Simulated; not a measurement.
**CHClInNO (SMILES O=C=[N][InH][Cl]): r2SCAN0/def2-SVP (core potential)**

Aim: the energy change on altering one bond length of CHClInNO at r2SCAN0/def2-SVP (core potential), from 2 runs. 

Program for the calculation: unnamed code.

147 further runs of the same task are left out: 6 that didn't finish, 141 set aside as unsound or not needed. Runs told in other sessions of the task aren't counted.

**1. The structure to begin with**

CHClInNO has 6 atoms, charge 0, and is taken as a singlet. As SMILES, `O=C=[N][InH][Cl]`. The coordinates come from a PBE0-D4/def2-TZVP relaxation. This is one conformer, not always the lowest.

Bond lengths: O1–C2 1.166 Å, C2–N3 1.205 Å, N3–In4 2.019 Å, In4–Cl5 2.315 Å, In4–H6 1.687 Å. Angles: O1–C2–N3 176.3°, C2–N3–In4 136.4°, N3–In4–Cl5 111.3°, N3–In4–H6 123.4°, Cl5–In4–H6 125.3°.

**2. A single-point energy at r2SCAN0/def2-SVP (core potential)**

Input file job.yaml:

```yaml
crystal:
  periodic: [false, false, false]
  atoms:
    - {symbol: O, position_ang: [1.628000, -2.320400, 0.058100]}
    - {symbol: C, position_ang: [0.896600, -1.470900, 0.379300]}
    - {symbol: N, position_ang: [0.136700, -0.626900, 0.782100]}
    - {symbol: In, position_ang: [-0.744200, 1.027900, 0.031300]}
    - {symbol: Cl, position_ang: [-0.127000, 1.382000, -2.172000]}
    - {symbol: H, position_ang: [-1.790100, 2.008300, 0.921200]}
basis:
  gaussian:
    orbitals: def2-SVP
hamiltonian:
  xc: {name: r2SCAN0}
accuracy: high
output: {orbitals: {seedname: orbitals}}
```

Command:

```sh
$ dft run job.yaml --threads 1 --pin off --max-ram 3480MiB --events-out events.jsonl --progress --plain --runs-dir runs
```

The log of the run:

```text
Warning: RAYON_NUM_THREADS=1 ignored (pool sized by the plan → 1); use --threads N
Functional definition: r2SCAN0
  name "r2SCAN0"
  parameter a = 0.25
  parameter k0 = 0.174
  parameter k1 = 0.065
  parameter a1 = 4.9479
  exchange = (1 - a)*r2scan_x(k0 = k0, k1 = k1, a1 = a1) + a*exact_x
  correlation = r2scan_c
2019 factors; integrals over basis functions are off by at most 7.1e-9 eV
mean field evaluation 1: about -22272.9029 eV, gradient 4.9e1 eV
mean field evaluation 2: about -22267.9627 eV, gradient 6.7e1 eV
mean field evaluation 4: about -22277.7142 eV, gradient 3.3e0 eV
mean field evaluation 8: about -22277.9154 eV, gradient 5.1e-1 eV
mean field evaluation 16: about -22277.9161 eV, gradient 6.1e-5 eV
mean field -22277.91606915 eV, -818.6983150274 hartree, gradient 5.9e-8 eV, S^2 0.000000; 0 other end points of the search recorded, 0 dependent functions left out
reference -22277.91606995 eV, -818.6983150567 hartree; 30, 30 occupied and 61, 61 virtual orbitals, 2019 factors
Total energy: -22277.91606995 eV, -818.6983150567 hartree
```

Wall time 23 s (1 thread of Arm Neoverse V1, shared host); peak memory 0.4 GiB.

**3. The distorted shape, same level**

Input file in.yaml:

```yaml
crystal:
  periodic: [false, false, false]
  atoms:
    - {symbol: O, position_ang: [1.941769, -2.614519, -0.208869]}
    - {symbol: C, position_ang: [1.210369, -1.765019, 0.112331]}
    - {symbol: "N", position_ang: [0.450469, -0.921019, 0.515131]}
    - {symbol: In, position_ang: [-0.430431, 0.733781, -0.235669]}
    - {symbol: Cl, position_ang: [0.186769, 1.087881, -2.438969]}
    - {symbol: H, position_ang: [-1.790100, 2.008300, 0.921200]}
basis:
  gaussian:
    orbitals: def2-SVP
hamiltonian:
  xc: {name: r2SCAN0}
accuracy: high
output:
  orbitals: {seedname: orbitals}
```

Command:

```sh
$ dft run in.yaml --threads 1 --pin off --max-ram 3480MiB --events-out events.jsonl --progress --plain --runs-dir runs
```

The log of the run:

```text
Warning: RAYON_NUM_THREADS=1 ignored (pool sized by the plan → 1); use --threads N
[... 8 set-up lines as earlier in the session ...]
2011 factors; integrals over basis functions are off by at most 7.7e-9 eV
mean field evaluation 1: about -22271.9011 eV, gradient 4.9e1 eV
mean field evaluation 2: about -22266.4191 eV, gradient 6.8e1 eV
mean field evaluation 4: about -22276.7310 eV, gradient 3.4e0 eV
mean field evaluation 8: about -22276.9284 eV, gradient 5.3e-1 eV
mean field evaluation 16: about -22276.9291 eV, gradient 8.3e-5 eV
mean field -22276.92909807 eV, -818.6620445092 hartree, gradient 9.8e-8 eV, S^2 0.000000; 0 other end points of the search recorded, 0 dependent functions left out
reference -22276.92909885 eV, -818.6620445378 hartree; 30, 30 occupied and 61, 61 virtual orbitals, 2011 factors
Total energy: -22276.92909885 eV, -818.6620445378 hartree
```

It took 23 s on 1 thread of Arm Neoverse V1, shared host; peak memory 0.39 GiB.

**4. What came out**

At r2SCAN0/def2-SVP (core potential):

```
                                                          quantity          value
                                         first shape: total energy  -818.69832 Eh
                                          first shape: HOMO energy       -8.69 eV
                                          first shape: LUMO energy       -1.80 eV
                                        first shape: HOMO–LUMO gap        6.88 eV
                                     distorted shape: total energy  -818.66204 Eh
                                      distorted shape: HOMO energy       -8.82 eV
                                      distorted shape: LUMO energy       -2.76 eV
                                    distorted shape: HOMO–LUMO gap        6.06 eV
energy change with the In4–H6 bond stretched from 1.687 to 2.194 Å       0.987 eV
```

With the In4–H6 bond stretched from 1.687 to 2.194 Å the energy rises by 0.99 eV (22.8 kcal/mol). The first shape isn't relaxed at this level, so the change isn't measured from a minimum.
